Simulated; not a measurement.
# Ga2N3: a trial structure relaxed, part 3 of 3

Where does Ga2N3 go from the start given, Ga3Ni2 type (P-3m1, No. 164)?

DFT PBE, scalar-relativistic, plane waves, PAW. The steps go on from the part before.

## (4) The relaxation

File input.yaml:

```yaml
crystal:
  lattice:
    - [3.2100685117, 0.0, 0.0]
    - [-1.6050342558, 2.780000879, 0.0]
    - [0.0, 0.0, 6.0463503811]
  atoms:
    - { symbol: Ga, position: [0.3333333333, 0.6666666667, 0.2316011818] }
    - { symbol: Ga, position: [0.6666666667, 0.3333333333, 0.7683988182] }
    - { symbol: "N", position: [0.0, 0.0, 0.0] }
    - { symbol: "N", position: [0.3333333333, 0.6666666667, 0.668871749] }
    - { symbol: "N", position: [0.6666666667, 0.3333333333, 0.331128251] }
basis:
  ecutwfc: 420
kpoints:
  mp_grid: { grid: [12, 12, 6] }
hamiltonian:
  xc: pbe
scf:
  occupations: { method: gaussian, width: 0.1 }
output:
  forces: true
  stress: true
  eigenvalues: true
relax:
  adjacent_minimum: "off"
  f_tol: 0.01
  max_steps: 80
  cell: { stress_tol: 0.05 }
```

Run with:

```
dft run input.yaml --threads 1 --pin off --max-ram 2560MiB --backend cpu --events-out ev --progress --plain --runs-dir out
```

Output:

```text
Warning: RAYON_NUM_THREADS=1 ignored (pool sized by the plan → 1); use --threads N
Engine: dft, x86_64-unknown-linux-gnu
Pseudopotentials: kind: paw
Pseudopotential: Ga, paw, valence charge 13, recommended cutoff 420 eV (normal), Ga.paw
Pseudopotential: N, paw, valence charge 5, recommended cutoff 420 eV (normal), N.paw
Functional definition: PBE
  parameter kappa = 0.804
  parameter beta = 0.06672455060314922
  exchange = pbe_x(kappa = kappa, mu = beta*pi^2/3)
  correlation = pbe_c(beta = beta)
Crystal: 5 atoms, lattice volume = 53.958 Å³
Basis set: ecut = 420 eV, 1077 PW (Γ), exchange–correlation on 48×48×90 points (8 copies of the dense FFT grid, shifted against one another)
Bands: 26, of which v1, the nominal top of the filled ones, is band 21 counted from 1 (20 counted from 0)
Symmetry: 12 space group operations
Space group: P-3m1 (ITA 164), of the structure as read, at distance tolerance 3.8e-5 Å
k-points: 100 of 864
Non-local potential: Ga, projectors of the file, l = 0: 2, l = 1: 2, l = 2: 3, l = 3: 1
Non-local potential: N, projectors of the file, l = 0: 2, l = 1: 2, l = 2: 1
PAW form: soft (Blöchl's): semilocal exchange-correlation on the pseudo side does not see the compensation charge
PAW one-centre angular grid: Ga, 590 points (default); XC on 64 Gauss nodes
PAW one-centre angular grid: N, 110 points (default); XC on 64 Gauss nodes
Initial density: superposition of atomic densities (neutral atoms: chi_scale 0, normalization atom), corrected by the library's trained network
Initial wavefunctions: pseudopotential atomic-orbital guess
Functional: x = pbe(κ = 0.804, μ = 0.2195149727645171), c = pbe(β = 0.06672455060314922)
SCF iter   1: F=—  HF=-8713.324161 eV  |F-HF|=—  |Δ(HF+E_count)|=         —  Δρ=6.43e-3  dr2=1.35e-2  ethr=1.77e-3  ⟨swp⟩=5.0  Hψ=9814  notcnv=0
preconditioner: auto → LDOS  [metal: Δε(μ)=0.016 eV  Ē_g=15.031 eV  σ=0.100 eV  W_gap=0.09  n_scr=22 (ndim 8)  ℏωp=32.4 eV  f_vac=0.015  D(μ)=4.61/eV (n_scr^D=54)  β→1.0]
SCF iter   2: F=—  HF=-8713.322688 eV  |F-HF|=—  |Δ(HF+E_count)|=   1.47e-3  Δρ=2.57e-3  dr2=3.46e-3  ethr=3.30e-5  ⟨swp⟩=2.0  Hψ=5385  notcnv=0  defer=3
SCF iter   3: F=—  HF=-8713.322037 eV  |F-HF|=—  |Δ(HF+E_count)|=   6.51e-4  Δρ=1.04e-3  dr2=7.07e-4  ethr=8.45e-6  ⟨swp⟩=2.0  Hψ=4485  notcnv=0  defer=3
SCF iter   4: F=—  HF=-8713.321908 eV  |F-HF|=—  |Δ(HF+E_count)|=   1.28e-4  Δρ=5.65e-4  dr2=2.72e-4  ethr=1.73e-6  ⟨swp⟩=2.0  Hψ=3770  notcnv=0  defer=3
SCF iter   5: F=—  HF=-8713.321881 eV  |F-HF|=—  |Δ(HF+E_count)|=   2.78e-5  Δρ=2.60e-4  dr2=8.51e-5  ethr=6.64e-7  ⟨swp⟩=2.0  Hψ=4187  notcnv=0  defer=3
SCF iter   6: F=—  HF=-8713.321897 eV  |F-HF|=—  |Δ(HF+E_count)|=   1.65e-5  Δρ=7.92e-5  dr2=5.76e-6  ethr=2.07e-7  ⟨swp⟩=1.0  Hψ=2556  notcnv=0  defer=3
SCF iter   7: F=—  HF=-8713.321897 eV  |F-HF|=—  |Δ(HF+E_count)|=   5.57e-8  Δρ=2.04e-5  dr2=2.59e-7  ethr=1.40e-8  ⟨swp⟩=1.5  Hψ=2617  notcnv=0  defer=3
SCF iter   8: F=-8713.321897 eV  HF=-8713.321897 eV  |F-HF|=1.27e-9  |Δ(HF+E_count)|=   5.07e-8  Δρ=4.66e-6  dr2=7.92e-9  ethr=2.44e-10  ⟨swp⟩=5.5  Hψ=9883  notcnv=0
SCF 1 converged in 8 iterations: F = -8713.321897 eV  dr2 = 7.92e-9
relax step   1: F+E_penalty+E_count = -8713.32189721 eV  Δ(F+E_penalty+E_count) = +0.000e0 eV  max|allowed force component| = 2.884e-2 eV/Å  Δτ_max = 0.0000 Å  P = +0.271 GPa  Ω = 53.958 Å³  (8 SCF iters, dr2 threshold 1.00e-7 eV, accepted)
Crystal: 5 atoms, lattice volume = 54.004 Å³
Initial density: handed on by an earlier stage of this run
Initial wavefunctions: those handed on with the density
iter 1 solved again at ethr=3.55e-6 eV; its pass at ethr=3.10e-3 eV (dr2=1.46e-3 eV) is discarded
SCF iter   1: F=—  HF=-8713.322535 eV  |F-HF|=—  |Δ(HF+E_count)|=         —  Δρ=1.80e-3  dr2=1.49e-3  ethr=3.55e-6  ⟨swp⟩=3.0  Hψ=12438  notcnv=0
preconditioner: auto → LDOS  [metal: Δε(μ)=0.022 eV  Ē_g=14.995 eV  σ=0.100 eV  W_gap=0.12  n_scr=22 (ndim 8)  ℏωp=32.4 eV  f_vac=0.016  D(μ)=4.49/eV (n_scr^D=48)  β→1.0]
SCF iter   2: F=—  HF=-8713.322484 eV  |F-HF|=—  |Δ(HF+E_count)|=   5.06e-5  Δρ=7.92e-4  dr2=3.44e-4  ethr=3.55e-6  ⟨swp⟩=3.0  Hψ=4932  notcnv=0
SCF iter   3: F=—  HF=-8713.322448 eV  |F-HF|=—  |Δ(HF+E_count)|=   3.61e-5  Δρ=3.77e-4  dr2=1.94e-4  ethr=8.38e-7  ⟨swp⟩=2.0  Hψ=3410  notcnv=0
SCF iter   4: F=—  HF=-8713.322429 eV  |F-HF|=—  |Δ(HF+E_count)|=   1.89e-5  Δρ=1.46e-4  dr2=1.95e-5  ethr=4.73e-7  ⟨swp⟩=1.0  Hψ=2600  notcnv=0
SCF iter   5: F=—  HF=-8713.322429 eV  |F-HF|=—  |Δ(HF+E_count)|=   3.28e-7  Δρ=6.19e-5  dr2=1.27e-6  ethr=4.76e-8  ⟨swp⟩=2.5  Hψ=4526  notcnv=0
SCF iter   6: F=-8713.322427 eV  HF=-8713.322427 eV  |F-HF|=1.22e-8  |Δ(HF+E_count)|=   1.30e-6  Δρ=1.44e-5  dr2=6.43e-8  ethr=1.22e-9  ⟨swp⟩=5.0  Hψ=11176  notcnv=0
SCF 2 converged in 6 iterations: F = -8713.322427 eV  dr2 = 6.43e-8
relax step   2: F+E_penalty+E_count = -8713.32242738 eV  Δ(F+E_penalty+E_count) = -5.302e-4 eV  max|allowed force component| = 2.552e-2 eV/Å  Δτ_max = 0.0090 Å  P = +0.153 GPa  Ω = 54.004 Å³  energy of the carried Pulay correction = -1.675e-4 eV  (6 SCF iters, dr2 threshold 5.00e-7 eV, accepted)
Crystal: 5 atoms, lattice volume = 54.000 Å³
iter 1 solved again at ethr=3.94e-7 eV; its pass at ethr=3.10e-3 eV (dr2=1.62e-4 eV) is discarded
SCF iter   1: F=—  HF=-8713.322574 eV  |F-HF|=—  |Δ(HF+E_count)|=         —  Δρ=6.12e-4  dr2=1.68e-4  ethr=3.94e-7  ⟨swp⟩=1.0  Hψ=9925  notcnv=0
preconditioner: auto → LDOS  [metal: Δε(μ)=0.014 eV  Ē_g=14.995 eV  σ=0.100 eV  W_gap=0.08  n_scr=22 (ndim 8)  ℏωp=32.4 eV  f_vac=0.016  D(μ)=4.57/eV (n_scr^D=54)  β→1.0]
SCF iter   2: F=—  HF=-8713.322565 eV  |F-HF|=—  |Δ(HF+E_count)|=   8.90e-6  Δρ=2.86e-4  dr2=3.87e-5  ethr=3.94e-7  ⟨swp⟩=2.4  Hψ=4397  notcnv=0
SCF iter   3: F=—  HF=-8713.322572 eV  |F-HF|=—  |Δ(HF+E_count)|=   6.31e-6  Δρ=1.18e-4  dr2=1.88e-5  ethr=9.43e-8  ⟨swp⟩=2.5  Hψ=4178  notcnv=0
SCF iter   4: F=—  HF=-8713.322570 eV  |F-HF|=—  |Δ(HF+E_count)|=   1.07e-6  Δρ=8.07e-5  dr2=5.50e-6  ethr=4.59e-8  ⟨swp⟩=1.0  Hψ=2600  notcnv=0
SCF iter   5: F=—  HF=-8713.322570 eV  |F-HF|=—  |Δ(HF+E_count)|=   4.66e-7  Δρ=2.91e-5  dr2=6.11e-7  ethr=1.34e-8  ⟨swp⟩=2.1  Hψ=3480  notcnv=0
SCF iter   6: F=-8713.322570 eV  HF=-8713.322570 eV  |F-HF|=1.89e-8  |Δ(HF+E_count)|=   1.76e-7  Δρ=7.31e-6  dr2=2.92e-8  ethr=1.88e-10  ⟨swp⟩=3.4  Hψ=10708  notcnv=0
SCF 3 converged in 6 iterations: F = -8713.322570 eV  dr2 = 2.92e-8
relax step   3: F+E_penalty+E_count = -8713.32256981 eV  Δ(F+E_penalty+E_count) = -1.424e-4 eV  max|allowed force component| = 1.005e-2 eV/Å  Δτ_max = 0.0026 Å  P = +0.103 GPa  Ω = 54.000 Å³  energy of the carried Pulay correction = -1.509e-4 eV  (6 SCF iters, dr2 threshold 7.69e-8 eV, accepted)
[... 10 lines left out ...]
relax step   4: F+E_penalty+E_count = -8713.32265063 eV  Δ(F+E_penalty+E_count) = -8.082e-5 eV  max|allowed force component| = 6.707e-4 eV/Å  Δτ_max = 0.0019 Å  P = +0.019 GPa  Ω = 53.995 Å³  energy of the carried Pulay correction = -1.352e-4 eV  (6 SCF iters, dr2 threshold 6.57e-8 eV, accepted)
[... 11 lines left out ...]
relax step   5: F+E_penalty+E_count = -8713.32279910 eV  Δ(F+E_penalty+E_count) = -1.485e-4 eV  max|allowed force component| = 1.218e-2 eV/Å  Δτ_max = 0.0024 Å  P = +0.133 GPa  Ω = 53.950 Å³  energy of the carried Pulay correction = +2.661e-5 eV  (7 SCF iters, dr2 threshold 9.82e-9 eV, rejected (line search))
[... 12 lines left out ...]
relax step   6: F+E_penalty+E_count = -8713.32268038 eV  Δ(F+E_penalty+E_count) = -2.975e-5 eV  max|allowed force component| = 7.327e-4 eV/Å  Δτ_max = 0.0008 Å  P = -0.007 GPa  Ω = 53.992 Å³  energy of the carried Pulay correction = -1.222e-4 eV  (8 SCF iters, accepted)
[... 10 lines left out ...]
relax step   7: F+E_penalty+E_count = -8713.32296310 eV  Δ(F+E_penalty+E_count) = -2.827e-4 eV  max|allowed force component| = 8.556e-4 eV/Å  Δτ_max = 0.0000 Å  P = -0.001 GPa  Ω = 53.992 Å³  stress off target by 9.67e-2 GPa  SCF on the basis re-selected at this cell (its energy is not comparable with the rows above)  (6 SCF iters)
[... 10 lines left out ...]
relax step   8: F+E_penalty+E_count = -8713.32307235 eV  Δ(F+E_penalty+E_count) = -1.093e-4 eV  max|allowed force component| = 2.220e-4 eV/Å  Δτ_max = 0.0010 Å  P = -0.012 GPa  Ω = 53.963 Å³  energy of the carried Pulay correction = +7.965e-5 eV  (5 SCF iters, dr2 threshold 2.34e-8 eV, accepted)
iter 1 solved again at ethr=2.89e-8 eV; its pass at ethr=3.10e-3 eV (dr2=1.18e-5 eV) is discarded
SCF iter   1: F=—  HF=-8713.322970 eV  |F-HF|=—  |Δ(HF+E_count)|=         —  Δρ=8.00e-6  dr2=9.31e-9  ethr=2.89e-8  ⟨swp⟩=3.0  Hψ=17187  notcnv=0
preconditioner: auto → LDOS  [metal: Δε(μ)=0.006 eV  Ē_g=14.998 eV  σ=0.100 eV  W_gap=0.04  n_scr=22 (ndim 8)  ℏωp=32.4 eV  f_vac=0.016  D(μ)=4.45/eV (n_scr^D=48)  β→1.0]
SCF iter   2: F=—  HF=-8713.322985 eV  |F-HF|=—  |Δ(HF+E_count)|=   1.53e-5  Δρ=2.28e-6  dr2=2.10e-9  ethr=2.27e-11  ⟨swp⟩=2.1  Hψ=4722  notcnv=0
SCF iter   3: F=—  HF=-8713.322985 eV  |F-HF|=—  |Δ(HF+E_count)|=  2.00e-10  Δρ=9.95e-7  dr2=2.77e-10  ethr=5.12e-12  ⟨swp⟩=2.0  Hψ=4625  notcnv=0
SCF iter   4: F=—  HF=-8713.322985 eV  |F-HF|=—  |Δ(HF+E_count)|=  2.42e-10  Δρ=4.82e-7  dr2=8.13e-11  ethr=1.00e-12  ⟨swp⟩=5.6  Hψ=11112  notcnv=0
SCF iter   5: F=-8713.322985 eV  HF=-8713.322985 eV  |F-HF|=9.09e-12  |Δ(HF+E_count)|=  3.46e-11  Δρ=1.24e-7  dr2=8.38e-12  ethr=1.00e-12  ⟨swp⟩=4.0  Hψ=9206  notcnv=0
SCF 9 converged in 5 iterations: F = -8713.322985 eV  dr2 = 8.38e-12
relax step   9: F+E_penalty+E_count = -8713.32298494 eV  Δ(F+E_penalty+E_count) = +8.742e-5 eV  max|allowed force component| = 1.962e-4 eV/Å  Δτ_max = 0.0000 Å  P = -0.011 GPa  Ω = 53.963 Å³  stress off target by 2.07e-2 GPa  SCF on the basis re-selected at this cell (its energy is not comparable with the rows above)  (5 SCF iters)
basis re-selected at this cell: Δ(F+E_penalty+E_count) = +8.742e-5 eV, ΔP = +0.001 GPa vs the last step (what re-selecting the basis moved, of the pressure what is left beyond the Pulay correction that the steps carried, after the strain that the cell walked since its last selection, with what the two solves' SCF thresholds leave and, on support functions, any second-order correction that the steps lacked; it is no measure of the basis error at this ecutwfc). This SCF's stress stands 2.07e-2 GPa from its target on what of the cell is left free (relax.cell.stress_tol is 5.00e-2 GPa) and its largest allowed force component is 1.96e-4 eV/Å (relax.f_tol is 1.00e-2 eV/Å): within both
SCF converged after 5 iterations
Free energy (F): -8713.322985 eV
Harris-Foulkes:  -8713.322985 eV  (|F-HF|=9.09e-12)
Internal energy: -8713.300721 eV  (E = F + TS)
E sigma→0 (E₀):  -8713.311853 eV
Entropy (-TS):   -0.022264 eV (-4.453 meV/atom)
Fermi energy:    9.158147 eV
--- Per-component energies (eV) ---
  E_band       = -24.021266
  E_kinetic    = 610.320243
  E_local      = -4059.634429  (includes V_loc(G=0)·N_el)
  E_nonlocal   = 999.121251
  E_hartree    = 1830.158101
  E_xc         = -312.345977
  E_vxc        = -337.646055  (∫ρ·V_xc dr)
  E_paw        = -4368.633421  (= ΣΔE_a)
  E_vpaw       = -896.498726  (= ΣTr[D̂ρ^β])
  E_aug_tail   = 0.000144  (compensation charges beyond the density's cutoff)
  E_ewald      = -3412.286633
  E_smearing   = -0.022264  (= −TS)
  E_closure    = 0.000000  (closes the sum)
  Σ components = -8713.322985   (vs F -8713.322985, Δ=0.00e0)
--- Forces (eV/Å), atoms counted from 1 ---
  atom   1  Ga     0.00000000     0.00000000     0.00009013
  atom   2  Ga    -0.00000000    -0.00000000    -0.00009013
  atom   3  N     -0.00000000     0.00000000     0.00000000
  atom   4  N      0.00000000     0.00000000    -0.00019624
  atom   5  N     -0.00000000    -0.00000000     0.00019624
  max |Σ_I F_I| component: 5.55e-17 eV/Å
--- Stress (GPa, compression-positive) ---
       -0.006407       0.000000       0.000000
        0.000000      -0.006407      -0.000000
        0.000000      -0.000000      -0.020714
  P = ⅓ Tr σ = -0.0112 GPa (-0.112 kbar)
--- Band table (eV; the first three rows and the last of 100) ---
  k-point 0: bands = ["-7.3233", "-6.0089", "-4.6640", "-4.6437", "-4.6437", "-4.6187", "-4.6187", "-4.4164", "-4.4164", "-4.3769", "-4.3769", "-3.7557", "-3.6018", "5.2785", "6.1320", "7.9679", "7.9679", "8.5444", "8.5444", "8.7185", "8.7185", "10.2952", "12.5339", "14.3687", "15.8861", "19.0162"]
  k-point 1: bands = ["-7.2552", "-6.1160", "-4.6727", "-4.6489", "-4.6489", "-4.6137", "-4.6137", "-4.4158", "-4.4158", "-4.3772", "-4.3772", "-4.0734", "-3.1849", "4.8703", "6.6355", "7.9821", "7.9821", "8.5431", "8.5431", "8.7046", "8.7046", "9.9244", "12.8861", "14.3196", "15.6881", "18.7673"]
  k-point 2: bands = ["-7.0615", "-6.3911", "-4.6925", "-4.6564", "-4.6564", "-4.6069", "-4.6069", "-4.4144", "-4.4144", "-4.3779", "-4.3779", "-4.2784", "-2.7711", "4.3886", "7.4451", "8.0122", "8.0122", "8.5369", "8.5369", "8.6771", "8.6771", "9.1677", "13.5236", "14.2681", "15.2230", "18.4526"]
  k-point 99: bands = ["-5.8197", "-5.8197", "-5.1563", "-4.5514", "-4.5161", "-4.5161", "-4.4161", "-4.4161", "-4.3883", "-4.3817", "-3.0133", "-2.6547", "-2.6547", "2.5567", "2.5567", "3.6373", "6.3683", "6.8426", "6.8426", "8.1858", "8.1858", "8.9007", "15.5045", "15.5045", "19.2558", "19.2558"]
--- Relaxed structure (7 steps of the walk, 6 accepted, 2 SCFs on fresh bases) ---
  F+E_penalty+E_count = -8713.32298494 eV   max|allowed force component| = 1.962e-4 eV/Å   (the final SCF, on the basis selected at the relaxed cell)
  cell:  # Å, volume = 53.9633 Å³
    - [3.219243549590622, -2.8950056296391545e-11, 5.61347750535921e-19]
    - [-1.6096217747702395, 2.787946694929143, 2.8067387526359016e-19]
    - [1.0573310734832113e-18, 1.2209007597644758e-18, 6.012573319993791]
  atoms:
    - { symbol: Ga, position: [0.33333333333333337, 0.6666666666666667, 0.23182734134380872] }
    - { symbol: Ga, position: [0.6666666666666666, 0.33333333333333337, 0.7681726586561911] }
    - { symbol: N, position: [4.136208677943018e-36, -1.778857843146487e-35, -1.4793499151099688e-20] }
    - { symbol: N, position: [0.33333333333333337, 0.6666666666666667, 0.6694749031447826] }
    - { symbol: N, position: [0.6666666666666666, 0.33333333333333337, 0.33052509685521747] }
```

Wall time 58 s (1 thread of Intel Xeon Platinum 8488C (Sapphire Rapids), shared host); peak memory 0.45 GiB.

The steps of the relaxation:

| step | E - E(step 1) (eV/cell) | largest force component (eV/Å) | pressure (GPa) | volume (Å³) |
| --- | --- | --- | --- | --- |
| 1 | 0.0000 | 0.0288 | 0.27 | 53.96 |
| 2 | -0.0005 | 0.0255 | 0.15 | 54.00 |
| 3 | -0.0007 | 0.0100 | 0.10 | 54.00 |
| 4 | -0.0008 | 0.0007 | 0.02 | 54.00 |
| 5 | -0.0009 | 0.0122 | 0.13 | 53.95 |
| 6 | -0.0008 | 0.0007 | -0.01 | 53.99 |
| 7 | -0.0011 | 0.0009 | 0.00 | 53.99 |
| 8 | -0.0012 | 0.0002 | -0.01 | 53.96 |
| 9 | -0.0011 | 0.0002 | -0.01 | 53.96 |

Step 1 is the start. Steps 7, 9 each repeat the geometry before them on a plane-wave basis chosen anew, so the energy can jump there without any move. Step 5 was tried and not accepted.

|  | before | after | change |
| --- | --- | --- | --- |
| a (Å) | 3.210 | 3.219 | +0.3 % |
| b (Å) | 3.210 | 3.219 | +0.3 % |
| c (Å) | 6.046 | 6.013 | -0.6 % |
| volume (Å³/atom) | 10.79 | 10.79 | 0.0 % |
| shortest distance (Å) | 1.949 | 1.951 | +0.1 % |
| space group (0.01 Å) | P-3m1 | P-3m1 | same |

Forces and stress were held to the start's 12 operations: a distortion of lower symmetry was not tested.

## (5) Variant: n_extra_bands 8

File input.yaml:

```yaml
crystal:
  lattice:
    - [3.2192435496, 0.0, 0.0]
    - [-1.6096217748, 2.7879466949, 0.0]
    - [0.0, 0.0, 6.01257332]
  atoms:
    - { symbol: Ga, position: [0.3333333333, 0.6666666667, 0.2318273413] }
    - { symbol: Ga, position: [0.6666666667, 0.3333333333, 0.7681726587] }
    - { symbol: "N", position: [0.0, 0.0, 0.0] }
    - { symbol: "N", position: [0.3333333333, 0.6666666667, 0.6694749031] }
    - { symbol: "N", position: [0.6666666667, 0.3333333333, 0.3305250969] }
basis:
  ecutwfc: 420
kpoints:
  mp_grid: { grid: [12, 12, 6] }
hamiltonian:
  xc: pbe
scf:
  occupations: { method: gaussian, width: 0.1 }
  n_extra_bands: 8
output:
  forces: true
  eigenvalues: true
  stress: true
```

Run with:

```
dft run input.yaml --threads 1 --pin off --max-ram 2560MiB --backend cpu --events-out ev --progress --plain --runs-dir out
```

Output (excerpt; [...] marks lines left out):

```text
Warning: RAYON_NUM_THREADS=1 ignored (pool sized by the plan → 1); use --threads N
scf.n_extra_bands = 8 over 21 filled bands (N_el = 41.0): the run solves 29 bands
[...]
[... 4 set-up lines as earlier in the session ...]
[...]
Crystal: 5 atoms, lattice volume = 53.963 Å³
[...]
  atom   2  Ga    -0.00000000     0.00000000    -0.00013057
  atom   3  N     -0.00000000    -0.00000000     0.00000000
  atom   4  N      0.00000000    -0.00000000    -0.00019322
  atom   5  N      0.00000000     0.00000000     0.00019322
[...]
--- Stress (GPa, compression-positive) ---
       -0.006569       0.000000      -0.000000
        0.000000      -0.006569      -0.000000
        0.000000      -0.000000      -0.020890
  P = ⅓ Tr σ = -0.0113 GPa (-0.113 kbar)
--- Band table (eV; the first three rows and the last of 100) ---
[...]
```

Run time: 8.8 s. Hardware: 1 thread of Intel Xeon Platinum 8488C (Sapphire Rapids), shared host; peak memory 0.44 GiB.

| run | ending | energy change | pressure (GPa) | gap (eV) | force (eV/Å) | cycles | time |
| --- | --- | --- | --- | --- | --- | --- | --- |
| step 4 | converged | 0 | 0.0 | 0.00 | 0.00 | - | 58 s |
| variant | converged | 0.0 meV/atom | 0.0 | 0.00 | 0.00 | 8 | 8.8 s |

The changed band count doesn't alter the result here (within 0.5 meV/atom).

## (6) Results

This closing draws on all 3 parts. Changes of volume or cell count from the first structure of part 1.

Formation energies count from the elements, computed with the same settings in runs not shown here.

| quantity | value |
| --- | --- |
| cell | a = 3.219 Å, b = 3.219 Å, c = 6.013 Å, α = 90.00°, β = 90.00°, γ = 120.00° |
| space group | P-3m1 (No. 164) |
| volume | 10.79 Å³/atom |
| gap on the mesh | none (metal) |
| formation energy from the elements | +0.954 eV/atom |

**Reading.** The space group stayed P-3m1, and from the first guess the volume went from 10.81 to 10.79 Å³/atom. The formation energy of +0.95 eV/atom is positive, so the elements lie lower than this structure; another structure of the compound can lie lower. Spin polarisation is off in the runs that give these values; a magnetic solution could lie lower.
